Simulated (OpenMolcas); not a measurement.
# A workflow on CH3BeF (BeMeF)

We compute a series of 19 runs (UHF/ANO-RCC-VDZP, CASSCF(4,5)/ANO-RCC-VDZP, CASPT2(4,5)/ANO-RCC-VDZP, MC-PDFT[trevPBE](4,5)/ANO-RCC-VDZP, MC-PDFT[tOreLYP](4,5)/ANO-RCC-VDZP, MC-PDFT[tPBE](4,5)/ANO-RCC-VDZP, CASPT2[IPEA 0](4,5)/ANO-RCC-VDZP, RASSCF(4,9)/ANO-RCC-VDZP, and more) of CH3BeF. 

The results are computed with OpenMolcas 26.06.

1 further run of the same task is left out (set aside as unsound or not needed).

## 1. The structure to begin with

CH3BeF: 6 atoms, total charge 0, spin state singlet. SMILES: `[CH3][Be][F]`. The shape comes from GFN2-xTB, which is rough for such elements, and wasn't checked as a minimum.

Bond lengths: Be1–C2 1.721 Å, Be1–F6 1.377 Å, C2–H3 1.088 Å, C2–H4 1.089 Å, C2–H5 1.089 Å. Angles: C2–Be1–F6 179.4°, Be1–C2–H3 114.2°, Be1–C2–H4 113.8°, Be1–C2–H5 113.7°, H3–C2–H4 104.7°, H3–C2–H5 104.7°, H4–C2–H5 104.7°.

## 2. The energy at UHF/ANO-RCC-VDZP (DKH2, scramble 0.25) (run 1)

step1.inp reads:

```
&GATEWAY
Coord
6
bohr
Be    -0.01797130     0.01543906    -2.15039495
C      0.00376055     0.00187083     1.10087885
H     -0.81275231     1.68299009     1.95577205
H      1.88738286    -0.13643823     1.91678700
H     -1.03995408    -1.56620501     1.92908912
F     -0.02048463     0.00234326    -4.75213208
Basis=ANO-RCC-VDZP
Group=NoSym
&SEWARD
&SCF
UHF
Scramble=0.25
PrOrbitals=0
```

The run is started by

```
export MOLCAS_MEM=1860
pymolcas step1.inp > step1.log
```

The program printed, cut to the lines that bear on the results:

```text
--- Start Module: gateway ---
[...]
--- Stop Module: gateway /rc=_RC_ALL_IS_WELL_ ---
--- Start Module: seward ---
[...]
      Basis functions           57
--- Stop Module: seward /rc=_RC_ALL_IS_WELL_ ---
[...]
--- Start Module: scf ---
[...]
       Convergence after  14 Iterations
[...]
::    Total SCF energy                               -153.9269080991
[...]
      Total spin, S                                     0.0000000000
[...]
      Total electronic charge=   22.000000
      Total            charge=   -0.000000
[...]
      Dipole Moment (debye):
      Origin of the operator (angstrom)=   -0.0058    0.0023   -1.1141
                   X= -8.6148E-03               Y=  2.3011E-02               Z=  1.6442E+00           Total=  1.6444E+00
      Quadrupole Moment (debye*angstrom):
[...]
--- Stop Module: scf /rc=_RC_ALL_IS_WELL_ ---
[...]
```

It took 7.2 s on 1 thread of Arm Neoverse V1, shared host; peak memory 0.4 GiB.

## 3. The energy at CASSCF(4,5)/ANO-RCC-VDZP (DKH2) (run 2)

step2.inp reads:

```
>>> EXPORT MOLCAS_PRINT=2
&GATEWAY
Coord
6
bohr
Be    -0.01797130     0.01543906    -2.15039495
C      0.00376055     0.00187083     1.10087885
H     -0.81275231     1.68299009     1.95577205
H      1.88738286    -0.13643823     1.91678700
H     -1.03995408    -1.56620501     1.92908912
F     -0.02048463     0.00234326    -4.75213208
Basis = ANO-RCC-VDZP
Group = NoSym
&SEWARD
&RASSCF
FileOrb = $CurrDir/step1.UnaOrb
Spin = 1
Nactel = 4 0 0
Inactive = 9
Ras2 = 5
OrbListing = Nothing
OrbAppear = Compact
```

The run is started by

```
export MOLCAS_MEM=1860
pymolcas step2.inp > step2.log
```

The program printed, cut to the lines that bear on the results:

```text
--- Start Module: gateway ---
[...]
--- Stop Module: gateway /rc=_RC_ALL_IS_WELL_ ---
--- Start Module: seward ---
[...]
      Basis functions           57
--- Stop Module: seward /rc=_RC_ALL_IS_WELL_ ---
[...]
--- Start Module: rasscf ---
[...]
      Number of active orbitals                  5
[...]
      Spin quantum number                      0.0
[...]
      Active orbitals                            5
[...]
      Number of CSFs                            50
[...]
      Number of root(s) required                 1
[...]
      Convergence after 35 iterations
[...]
      printout of CI-coefficients larger than  0.05 for root  1
      energy=    -153.966872
      conf/sym  11111     Coeff  Weight
             1  22000  -0.98949 0.97909
             8  20200   0.07745 0.00600
            22  02020   0.07675 0.00589
      Natural orbitals and occupation numbers for root  1
      sym 1:   1.976244   1.981699   0.018641   0.017167   0.006249
      ************************************************************************************************************************
      *                                                    Final results                                                     *
[...]
::    RASSCF root number  1 Total energy:   -153.96687244
[...]
      Total electronic charge=   22.000000
      Total            charge=   -0.000000
[...]
      Dipole Moment (debye):
      Origin of the operator (angstrom)=   -0.0058    0.0023   -1.1141
                   X= -2.4683E-02               Y= -3.2858E-03               Z=  1.6186E+00           Total=  1.6188E+00
      Quadrupole Moment (debye*angstrom):
[...]
--- Stop Module: rasscf /rc=_RC_ALL_IS_WELL_ ---
[...]
```

Run time: 7.8 s. Hardware: 1 thread of Arm Neoverse V1, shared host; peak memory 0.4 GiB.

Runs 3 to 9 aren't shown in full; the table further down has their settings and results.

## 4. The energy at CASPT2(4,5)/ANO-RCC-VDZP (DKH2, ipea shift 0.25 Eh, pt2 variant SS) (run 10)

step10.input reads:

```
>>> EXPORT MOLCAS_PRINT=2

&GATEWAY
 Coord
 6
 bohr
 Be    -0.01797130     0.01543906    -2.15039495
 C      0.00376055     0.00187083     1.10087885
 H     -0.81275231     1.68299009     1.95577205
 H      1.88738286    -0.13643823     1.91678700
 H     -1.03995408    -1.56620501     1.92908912
 F     -0.02048463     0.00234326    -4.75213208
 Basis=ANO-RCC-VDZP
 Group=NoSym

&SEWARD

&RASSCF
 FileOrb=$CurrDir/step2.RasOrb
 Spin=1
 Nactel=4 0 0
 Inactive=9
 Ras2=5
 OrbListing=Nothing
 OrbAppear=Compact

&CASPT2
 IPEA=0.25
```

The run is started by

```
export MOLCAS_MEM=1860
pymolcas step10.input > step10.log
```

The program printed, cut to the lines that bear on the results:

```text
--- Start Module: gateway ---
[...]
--- Stop Module: gateway /rc=_RC_ALL_IS_WELL_ ---
[...]
      Basis functions           57
[...]
--- Start Module: rasscf ---
[...]
      Number of active orbitals                  5
[...]
      Spin quantum number                      0.0
[...]
      Active orbitals                            5
[...]
      Number of CSFs                            50
[...]
      Number of root(s) required                 1
[...]
      Convergence after  4 iterations
[...]
      printout of CI-coefficients larger than  0.05 for root  1
      energy=    -153.966872
      conf/sym  11111     Coeff  Weight
             1  22000  -0.98949 0.97909
             8  20200   0.07744 0.00600
            22  02020   0.07674 0.00589
      Natural orbitals and occupation numbers for root  1
      sym 1:   1.976244   1.981699   0.018641   0.017167   0.006249
      ************************************************************************************************************************
      *                                                    Final results                                                     *
[...]
::    RASSCF root number  1 Total energy:   -153.96687244
[...]
      Total electronic charge=   22.000000
      Total            charge=   -0.000000
[...]
      Dipole Moment (debye):
      Origin of the operator (angstrom)=   -0.0058    0.0023   -1.1141
                   X= -2.4696E-02               Y= -3.2742E-03               Z=  1.6186E+00           Total=  1.6188E+00
      Quadrupole Moment (debye*angstrom):
[...]
--- Stop Module: rasscf /rc=_RC_ALL_IS_WELL_ ---
[...]
--- Start Module: caspt2 ---
[...]
      E2 (Variational):          -0.3522877194
      Total energy:            -154.3191601586
[...]
      Reference weight:           0.90550
[...]
::    CASPT2 Root  1     Total energy:   -154.31916016
[...]
--- Stop Module: caspt2 /rc=_RC_ALL_IS_WELL_ ---
[...]
```

Run time: 6 s. Hardware: 1 thread of Arm Neoverse V1, shared host; peak memory 0.4 GiB.

Runs 11 to 18 aren't shown in full; the table further down has their settings and results.

(Continued in part 2 of 2.)
